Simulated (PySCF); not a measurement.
# Ways to converge the SCF of TlH

The same problem is solved with other solver options, one edit a run.

Program: PySCF 2.14.0. Level of theory: method and basis as typed in the scripts. These are calculated values, not measurements.

8 further runs of the same task are left out: 1 for a known fault of the program, 7 that didn't finish.

### Step 1. Starting geometry

TlH: 2 atoms, charge 0, spin multiplicity 1.

Bond lengths: Tl1–H2 1.750 Å.

### Step 2. The run that the others are compared with

input.py

```python
from pyscf import gto, dft
from pyscf.geomopt.geometric_solver import optimize

mol = gto.M(
    atom='Tl 0 0 0; H 0 0 1.75',
    basis='crenbl',
    ecp={'Tl': 'crenbl'},
    charge=0,
    spin=0,
    symmetry=True,
    verbose=3,
)
mf = dft.RKS(mol, xc='wb97')
mf.kernel()
g = mf.nuc_grad_method()
g.grid_response = True
mol_eq = optimize(g.as_scanner(), maxsteps=30)
print('optimised geometry (angstrom)')
print(mol_eq.tostring('raw'))
print('orbital energies (hartree):', mf.mo_energy[..., max(0, mol.nelec[1]-3):mol.nelec[0]+3].round(4))
```

Launch:

```bash
$ python input.py
```

The log of this run is left out.

Base result: at the starting geometry E(SCF) = -52.160227 Eh, optimised bond 1.990 Å in 5 steps; the optimisation lowers the energy by 0.271 eV.

### Step 3. Damping 0.5

Run 1 changes damping: none → 0.5.

input.py: that of step 2 with these lines changed.

```diff
@@ -13,2 +13,4 @@
 mf = dft.RKS(mol, xc='wb97')
+mf.damp = 0.5
+mf.diis_start_cycle = 8
 mf.kernel()
```

Launch:

```bash
$ python input.py
```

Log:

```text
converged SCF energy = -52.160226658281
input.py

Current date and time:

#|     Arguments passed to driver run_optimizer():      |#
logIni                    <dir>
maxiter                   30
----------------------------------------------------------
Custom engine selected.
Bonds will be generated from interatomic distances less than 1.20 times sum of covalent radii
6 internal coordinates being used (instead of 6 Cartesians)
Internal coordinate system (atoms numbered from 1):
Distance 1-2
Translation-X 1-2
Translation-Y 1-2
Translation-Z 1-2
Rotation-A 1-2
Rotation-B 1-2
Rotation-C 1-2
> ===== Optimization Info: ====
> Job type: Energy minimization
> Maximum number of optimization cycles: 30
> Initial / maximum trust radius (Angstrom): 0.100 / 0.300
> Convergence Criteria:
> Will converge when all 5 criteria are reached:
>  |Delta-E| < 1.00e-06
>  RMS-Grad  < 3.00e-04
>  Max-Grad  < 4.50e-04
>  RMS-Disp  < 1.20e-03
>  Max-Disp  < 1.80e-03
> === End Optimization Info ===

Geometry optimization cycle 1
Cartesian coordinates (Angstrom)
 Atom        New coordinates             dX        dY        dZ
  Tl   0.000000   0.000000   0.000000    0.000000  0.000000  0.000000
   H   0.000000   0.000000   1.750000    0.000000  0.000000  0.000000

WARN: Mole.unit (angstrom) is changed to Bohr

converged SCF energy = -52.160226658283
--------------- SymAdaptedRKS_Scanner gradients ---------------
         x                y                z
0 Tl     0.0000000000     0.0000000000     0.0505188512
1 H     0.0000000000     0.0000000000    -0.0505188512
----------------------------------------------
cycle 1: E = -52.1602266583  dE = -52.1602  norm(grad) = 0.0714444
Step    0 : Gradient = 5.052e-02/5.052e-02 (rms/max) Energy = -52.1602266583
Hessian Eigenvalues: 5.00000e-02 5.00000e-02 5.00000e-02 ... 5.00000e-02 5.00000e-02 9.34926e-02

Geometry optimization cycle 2
Cartesian coordinates (Angstrom)
 Atom        New coordinates             dX        dY        dZ
  Tl   0.000000   0.000000  -0.100000    0.000000  0.000000 -0.100000
   H   0.000000   0.000000   1.850000    0.000000  0.000000  0.100000
converged SCF energy = -52.1699537403074
--------------- SymAdaptedRKS_Scanner gradients ---------------
         x                y                z
0 Tl     0.0000000000     0.0000000000     0.0059135997
1 H     0.0000000000     0.0000000000    -0.0059135997
----------------------------------------------
cycle 2: E = -52.1699537403  dE = -0.00972708  norm(grad) = 0.00836309
Step    1 : Displace = 1.000e-01/1.000e-01 (rms/max) Trust = 1.000e-01 (=) Grad = 5.914e-03/5.914e-03 (rms/max) E (change) = -52.1699537403 (-9.727e-03) Quality = 0.783
Hessian Eigenvalues: 5.00000e-02 5.00000e-02 5.00000e-02 ... 5.00000e-02 5.00000e-02 1.18020e-01

Geometry optimization cycle 3
Cartesian coordinates (Angstrom)
 Atom        New coordinates             dX        dY        dZ
  Tl   0.000000   0.000000  -0.113258    0.000000  0.000000 -0.013258
   H   0.000000   0.000000   1.863258    0.000000  0.000000  0.013258
converged SCF energy = -52.170148425235
--------------- SymAdaptedRKS_Scanner gradients ---------------
         x                y                z
0 Tl     0.0000000000     0.0000000000     0.0019092516
1 H     0.0000000000     0.0000000000    -0.0019092516
----------------------------------------------
cycle 3: E = -52.1701484252  dE = -0.000194685  norm(grad) = 0.00270009
Step    2 : Displace = 1.326e-02/1.326e-02 (rms/max) Trust = 1.414e-01 (+) Grad = 1.909e-03/1.909e-03 (rms/max) E (change) = -52.1701484252 (-1.947e-04) Quality = 1.314
Hessian Eigenvalues: 5.00000e-02 5.00000e-02 5.00000e-02 ... 5.00000e-02 5.00000e-02 7.99166e-02

Geometry optimization cycle 4
Cartesian coordinates (Angstrom)
 Atom        New coordinates             dX        dY        dZ
  Tl   0.000000   0.000000  -0.119579    0.000000  0.000000 -0.006321
   H   0.000000   0.000000   1.869579    0.000000  0.000000  0.006321
converged SCF energy = -52.170172797212
--------------- SymAdaptedRKS_Scanner gradients ---------------
         x                y                z
0 Tl     0.0000000000     0.0000000000     0.0001386658
1 H     0.0000000000     0.0000000000    -0.0001386658
----------------------------------------------
cycle 4: E = -52.1701727972  dE = -2.4372e-05  norm(grad) = 0.000196103
Step    3 : Displace = 6.321e-03/6.321e-03 (rms/max) Trust = 2.000e-01 (+) Grad = 1.387e-04/1.387e-04 (rms/max) E (change) = -52.1701727972 (-2.437e-05) Quality = 1.069
Hessian Eigenvalues: 5.00000e-02 5.00000e-02 5.00000e-02 ... 5.00000e-02 5.00000e-02 7.41124e-02

Geometry optimization cycle 5
Cartesian coordinates (Angstrom)
 Atom        New coordinates             dX        dY        dZ
  Tl  -0.000000   0.000000  -0.120074   -0.000000  0.000000 -0.000495
   H  -0.000000   0.000000   1.870074   -0.000000  0.000000  0.000495
converged SCF energy = -52.1701729340418
--------------- SymAdaptedRKS_Scanner gradients ---------------
         x                y                z
0 Tl     0.0000000000     0.0000000000     0.0000030178
1 H     0.0000000000     0.0000000000    -0.0000030178
----------------------------------------------
cycle 5: E = -52.170172934  dE = -1.3683e-07  norm(grad) = 4.26783e-06
Step    4 : Displace = 4.951e-04/4.951e-04 (rms/max) Trust = 2.828e-01 (+) Grad = 3.018e-06/3.018e-06 (rms/max) E (change) = -52.1701729340 (-1.368e-07) Quality = 1.055
Hessian Eigenvalues: 5.00000e-02 5.00000e-02 5.00000e-02 ... 5.00000e-02 5.00000e-02 7.41124e-02
Converged! =D

    #| If this code has benefited your research, please support us by citing: |#
    #| Wang, L.-P.; Song, C.C. (2016) "Geometry optimization made simple with |#
    #| translation and rotation coordinates", J. Chem, Phys. 144, 214108.     |#
    #|                                     |#
optimised geometry (angstrom)
Tl          0.00000000        0.00000000       -0.12007385
H           0.00000000        0.00000000        1.87007385
orbital energies (hartree): [-0.8584 -0.4998 -0.28    0.0142  0.0142  0.1294]
```

It took 4.7 s on 1 thread, shared host.

Outcome: at the starting geometry E(SCF) = -52.160227 Eh (no change), optimised bond 1.990 Å in 5 steps; the optimisation lowers the energy by 0.271 eV.

The script also starts DIIS later, which adds to the count of cycles.

Step by step:

```csv
step,energy from step 1 (hartree)
1,0.000000
2,-0.009727
3,-0.009922
4,-0.009946
5,-0.009946
```

The bond:

```csv
bond,before (Å),after (Å),change (Å)
Tl1–H2,1.750,1.990,+0.240
```

### Step 4. DIIS space 12

Run 2 changes DIIS space: default → 12.

input.py: that of step 2 with these lines changed.

```diff
@@ -13,2 +13,3 @@
 mf = dft.RKS(mol, xc='wb97')
+mf.diis_space = 12
 mf.kernel()
```

Launch:

```bash
$ python input.py
```

Log:

```text
converged SCF energy = -52.1602266582829
input.py

Current date and time:

#|     Arguments passed to driver run_optimizer():      |#
logIni                    <dir>
maxiter                   30
----------------------------------------------------------
Custom engine selected.
Bonds will be generated from interatomic distances less than 1.20 times sum of covalent radii
6 internal coordinates being used (instead of 6 Cartesians)
Internal coordinate system (atoms numbered from 1):
Distance 1-2
Translation-X 1-2
Translation-Y 1-2
Translation-Z 1-2
Rotation-A 1-2
Rotation-B 1-2
Rotation-C 1-2
> ===== Optimization Info: ====
> Job type: Energy minimization
> Maximum number of optimization cycles: 30
> Initial / maximum trust radius (Angstrom): 0.100 / 0.300
> Convergence Criteria:
> Will converge when all 5 criteria are reached:
>  |Delta-E| < 1.00e-06
>  RMS-Grad  < 3.00e-04
>  Max-Grad  < 4.50e-04
>  RMS-Disp  < 1.20e-03
>  Max-Disp  < 1.80e-03
> === End Optimization Info ===

Geometry optimization cycle 1
Cartesian coordinates (Angstrom)
 Atom        New coordinates             dX        dY        dZ
  Tl   0.000000   0.000000   0.000000    0.000000  0.000000  0.000000
   H   0.000000   0.000000   1.750000    0.000000  0.000000  0.000000

WARN: Mole.unit (angstrom) is changed to Bohr

converged SCF energy = -52.160226658283
--------------- SymAdaptedRKS_Scanner gradients ---------------
         x                y                z
0 Tl     0.0000000000     0.0000000000     0.0505188482
1 H     0.0000000000     0.0000000000    -0.0505188482
----------------------------------------------
cycle 1: E = -52.1602266583  dE = -52.1602  norm(grad) = 0.0714444
Step    0 : Gradient = 5.052e-02/5.052e-02 (rms/max) Energy = -52.1602266583
Hessian Eigenvalues: 5.00000e-02 5.00000e-02 5.00000e-02 ... 5.00000e-02 5.00000e-02 9.34926e-02

Geometry optimization cycle 2
Cartesian coordinates (Angstrom)
 Atom        New coordinates             dX        dY        dZ
  Tl   0.000000   0.000000  -0.100000    0.000000  0.000000 -0.100000
   H   0.000000   0.000000   1.850000    0.000000  0.000000  0.100000
converged SCF energy = -52.1699537403063
--------------- SymAdaptedRKS_Scanner gradients ---------------
         x                y                z
0 Tl     0.0000000000     0.0000000000     0.0059136430
1 H     0.0000000000     0.0000000000    -0.0059136430
----------------------------------------------
cycle 2: E = -52.1699537403  dE = -0.00972708  norm(grad) = 0.00836315
Step    1 : Displace = 1.000e-01/1.000e-01 (rms/max) Trust = 1.000e-01 (=) Grad = 5.914e-03/5.914e-03 (rms/max) E (change) = -52.1699537403 (-9.727e-03) Quality = 0.783
Hessian Eigenvalues: 5.00000e-02 5.00000e-02 5.00000e-02 ... 5.00000e-02 5.00000e-02 1.18020e-01

Geometry optimization cycle 3
Cartesian coordinates (Angstrom)
 Atom        New coordinates             dX        dY        dZ
  Tl   0.000000   0.000000  -0.113258    0.000000  0.000000 -0.013258
   H   0.000000   0.000000   1.863258    0.000000  0.000000  0.013258
converged SCF energy = -52.1701484260501
--------------- SymAdaptedRKS_Scanner gradients ---------------
         x                y                z
0 Tl     0.0000000000     0.0000000000     0.0019095637
1 H     0.0000000000     0.0000000000    -0.0019095637
----------------------------------------------
cycle 3: E = -52.1701484261  dE = -0.000194686  norm(grad) = 0.00270053
Step    2 : Displace = 1.326e-02/1.326e-02 (rms/max) Trust = 1.414e-01 (+) Grad = 1.910e-03/1.910e-03 (rms/max) E (change) = -52.1701484261 (-1.947e-04) Quality = 1.314
Hessian Eigenvalues: 5.00000e-02 5.00000e-02 5.00000e-02 ... 5.00000e-02 5.00000e-02 7.99106e-02

Geometry optimization cycle 4
Cartesian coordinates (Angstrom)
 Atom        New coordinates             dX        dY        dZ
  Tl   0.000000   0.000000  -0.119580    0.000000  0.000000 -0.006323
   H   0.000000   0.000000   1.869580    0.000000  0.000000  0.006323
converged SCF energy = -52.1701727980749
--------------- SymAdaptedRKS_Scanner gradients ---------------
         x                y                z
0 Tl     0.0000000000     0.0000000000     0.0001383218
1 H     0.0000000000     0.0000000000    -0.0001383218
----------------------------------------------
cycle 4: E = -52.1701727981  dE = -2.4372e-05  norm(grad) = 0.000195617
Step    3 : Displace = 6.323e-03/6.323e-03 (rms/max) Trust = 2.000e-01 (+) Grad = 1.383e-04/1.383e-04 (rms/max) E (change) = -52.1701727981 (-2.437e-05) Quality = 1.068
Hessian Eigenvalues: 5.00000e-02 5.00000e-02 5.00000e-02 ... 5.00000e-02 5.00000e-02 7.41221e-02

Geometry optimization cycle 5
Cartesian coordinates (Angstrom)
 Atom        New coordinates             dX        dY        dZ
  Tl   0.000000   0.000000  -0.120074    0.000000  0.000000 -0.000494
   H   0.000000   0.000000   1.870074    0.000000  0.000000  0.000494
converged SCF energy = -52.1701729340614
--------------- SymAdaptedRKS_Scanner gradients ---------------
         x                y                z
0 Tl     0.0000000000     0.0000000000     0.0000037688
1 H     0.0000000000     0.0000000000    -0.0000037688
----------------------------------------------
cycle 5: E = -52.1701729341  dE = -1.35987e-07  norm(grad) = 5.32994e-06
Step    4 : Displace = 4.938e-04/4.938e-04 (rms/max) Trust = 2.828e-01 (+) Grad = 3.769e-06/3.769e-06 (rms/max) E (change) = -52.1701729341 (-1.360e-07) Quality = 1.054
Hessian Eigenvalues: 5.00000e-02 5.00000e-02 5.00000e-02 ... 5.00000e-02 5.00000e-02 7.41221e-02
Converged! =D

    #| If this code has benefited your research, please support us by citing: |#
    #| Wang, L.-P.; Song, C.C. (2016) "Geometry optimization made simple with |#
    #| translation and rotation coordinates", J. Chem, Phys. 144, 214108.     |#
    #|                                     |#
optimised geometry (angstrom)
Tl          0.00000000        0.00000000       -0.12007418
H           0.00000000        0.00000000        1.87007418
orbital energies (hartree): [-0.8584 -0.4998 -0.28    0.0142  0.0142  0.1294]
```

It took 4.1 s on 1 thread, shared host.

Result: at the starting geometry E(SCF) = -52.160227 Eh (no change), optimised bond 1.990 Å in 5 steps; the optimisation lowers the energy by 0.271 eV.

Step by step:

```csv
step,energy from step 1 (hartree)
1,0.000000
2,-0.009727
3,-0.009922
4,-0.009946
5,-0.009946
```

The bond:

```csv
bond,before (Å),after (Å),change (Å)
Tl1–H2,1.750,1.990,+0.240
```

### Step 5. Point-group symmetry off

Run 3 changes point-group symmetry: on → off.

input.py: that of step 2 with these lines changed.

```diff
@@ -9,3 +9,2 @@
     spin=0,
-    symmetry=True,
     verbose=3,
```

Launch:

```bash
$ python input.py
```

Log:

```text
converged SCF energy = -52.1602266582828
input.py

Current date and time:

#|     Arguments passed to driver run_optimizer():      |#
logIni                    <dir>
maxiter                   30
----------------------------------------------------------
Custom engine selected.
Bonds will be generated from interatomic distances less than 1.20 times sum of covalent radii
6 internal coordinates being used (instead of 6 Cartesians)
Internal coordinate system (atoms numbered from 1):
Distance 1-2
Translation-X 1-2
Translation-Y 1-2
Translation-Z 1-2
Rotation-A 1-2
Rotation-B 1-2
Rotation-C 1-2
> ===== Optimization Info: ====
> Job type: Energy minimization
> Maximum number of optimization cycles: 30
> Initial / maximum trust radius (Angstrom): 0.100 / 0.300
> Convergence Criteria:
> Will converge when all 5 criteria are reached:
>  |Delta-E| < 1.00e-06
>  RMS-Grad  < 3.00e-04
>  Max-Grad  < 4.50e-04
>  RMS-Disp  < 1.20e-03
>  Max-Disp  < 1.80e-03
> === End Optimization Info ===

Geometry optimization cycle 1
Cartesian coordinates (Angstrom)
 Atom        New coordinates             dX        dY        dZ
  Tl   0.000000   0.000000   0.000000    0.000000  0.000000  0.000000
   H   0.000000   0.000000   1.750000    0.000000  0.000000  0.000000

WARN: Mole.unit (angstrom) is changed to Bohr

converged SCF energy = -52.160226658283
--------------- RKS_Scanner gradients ---------------
         x                y                z
0 Tl    -0.0000000000    -0.0000000000     0.0505188488
1 H     0.0000000000     0.0000000000    -0.0505188488
----------------------------------------------
cycle 1: E = -52.1602266583  dE = -52.1602  norm(grad) = 0.0714444
Step    0 : Gradient = 5.052e-02/5.052e-02 (rms/max) Energy = -52.1602266583
Hessian Eigenvalues: 5.00000e-02 5.00000e-02 5.00000e-02 ... 5.00000e-02 5.00000e-02 9.34926e-02

Geometry optimization cycle 2
Cartesian coordinates (Angstrom)
 Atom        New coordinates             dX        dY        dZ
  Tl   0.000000   0.000000  -0.100000    0.000000  0.000000 -0.100000
   H  -0.000000  -0.000000   1.850000   -0.000000 -0.000000  0.100000
converged SCF energy = -52.1699537403063
--------------- RKS_Scanner gradients ---------------
         x                y                z
0 Tl     0.0000000000    -0.0000000000     0.0059136435
1 H    -0.0000000000     0.0000000000    -0.0059136435
----------------------------------------------
cycle 2: E = -52.1699537403  dE = -0.00972708  norm(grad) = 0.00836315
Step    1 : Displace = 1.000e-01/1.000e-01 (rms/max) Trust = 1.000e-01 (=) Grad = 5.914e-03/5.914e-03 (rms/max) E (change) = -52.1699537403 (-9.727e-03) Quality = 0.783
Hessian Eigenvalues: 5.00000e-02 5.00000e-02 5.00000e-02 ... 5.00000e-02 5.00000e-02 1.18020e-01

Geometry optimization cycle 3
Cartesian coordinates (Angstrom)
 Atom        New coordinates             dX        dY        dZ
  Tl   0.000000   0.000000  -0.113258   -0.000000  0.000000 -0.013258
   H  -0.000000  -0.000000   1.863258    0.000000 -0.000000  0.013258
converged SCF energy = -52.1701484260586
--------------- RKS_Scanner gradients ---------------
         x                y                z
0 Tl     0.0000000000    -0.0000000000     0.0019095643
1 H    -0.0000000000     0.0000000000    -0.0019095643
----------------------------------------------
cycle 3: E = -52.1701484261  dE = -0.000194686  norm(grad) = 0.00270053
Step    2 : Displace = 1.326e-02/1.326e-02 (rms/max) Trust = 1.414e-01 (+) Grad = 1.910e-03/1.910e-03 (rms/max) E (change) = -52.1701484261 (-1.947e-04) Quality = 1.314
Hessian Eigenvalues: 5.00000e-02 5.00000e-02 5.00000e-02 ... 5.00000e-02 5.00000e-02 7.99106e-02

Geometry optimization cycle 4
Cartesian coordinates (Angstrom)
 Atom        New coordinates             dX        dY        dZ
  Tl  -0.000000   0.000000  -0.119580   -0.000000  0.000000 -0.006323
   H   0.000000  -0.000000   1.869580    0.000000 -0.000000  0.006323
converged SCF energy = -52.1701727980767
--------------- RKS_Scanner gradients ---------------
         x                y                z
0 Tl     0.0000000000     0.0000000000     0.0001383211
1 H    -0.0000000000    -0.0000000000    -0.0001383211
----------------------------------------------
cycle 4: E = -52.1701727981  dE = -2.4372e-05  norm(grad) = 0.000195616
Step    3 : Displace = 6.323e-03/6.323e-03 (rms/max) Trust = 2.000e-01 (+) Grad = 1.383e-04/1.383e-04 (rms/max) E (change) = -52.1701727981 (-2.437e-05) Quality = 1.068
Hessian Eigenvalues: 5.00000e-02 5.00000e-02 5.00000e-02 ... 5.00000e-02 5.00000e-02 7.41222e-02

Geometry optimization cycle 5
Cartesian coordinates (Angstrom)
 Atom        New coordinates             dX        dY        dZ
  Tl  -0.000000   0.000000  -0.120074   -0.000000 -0.000000 -0.000494
   H   0.000000  -0.000000   1.870074    0.000000  0.000000  0.000494
converged SCF energy = -52.1701729340614
--------------- RKS_Scanner gradients ---------------
         x                y                z
0 Tl    -0.0000000000     0.0000000000     0.0000037691
1 H     0.0000000000    -0.0000000000    -0.0000037691
----------------------------------------------
cycle 5: E = -52.1701729341  dE = -1.35985e-07  norm(grad) = 5.33025e-06
Step    4 : Displace = 4.938e-04/4.938e-04 (rms/max) Trust = 2.828e-01 (+) Grad = 3.769e-06/3.769e-06 (rms/max) E (change) = -52.1701729341 (-1.360e-07) Quality = 1.054
Hessian Eigenvalues: 5.00000e-02 5.00000e-02 5.00000e-02 ... 5.00000e-02 5.00000e-02 7.41222e-02
Converged! =D

    #| If this code has benefited your research, please support us by citing: |#
    #| Wang, L.-P.; Song, C.C. (2016) "Geometry optimization made simple with |#
    #| translation and rotation coordinates", J. Chem, Phys. 144, 214108.     |#
    #|                                     |#
optimised geometry (angstrom)
Tl         -0.00000000        0.00000000       -0.12007418
H           0.00000000       -0.00000000        1.87007418
orbital energies (hartree): [-0.8584 -0.4998 -0.28    0.0142  0.0142  0.1294]
```

Run time: 4 s. Hardware: 1 thread, shared host.

Outcome: at the starting geometry E(SCF) = -52.160227 Eh (no change), optimised bond 1.990 Å in 5 steps; the optimisation lowers the energy by 0.271 eV.

Step by step:

```csv
step,energy from step 1 (hartree)
1,0.000000
2,-0.009727
3,-0.009922
4,-0.009946
5,-0.009946
```

The bond:

```csv
bond,before (Å),after (Å),change (Å)
Tl1–H2,1.750,1.990,+0.240
```

(Part 1 of 2 ends here.)
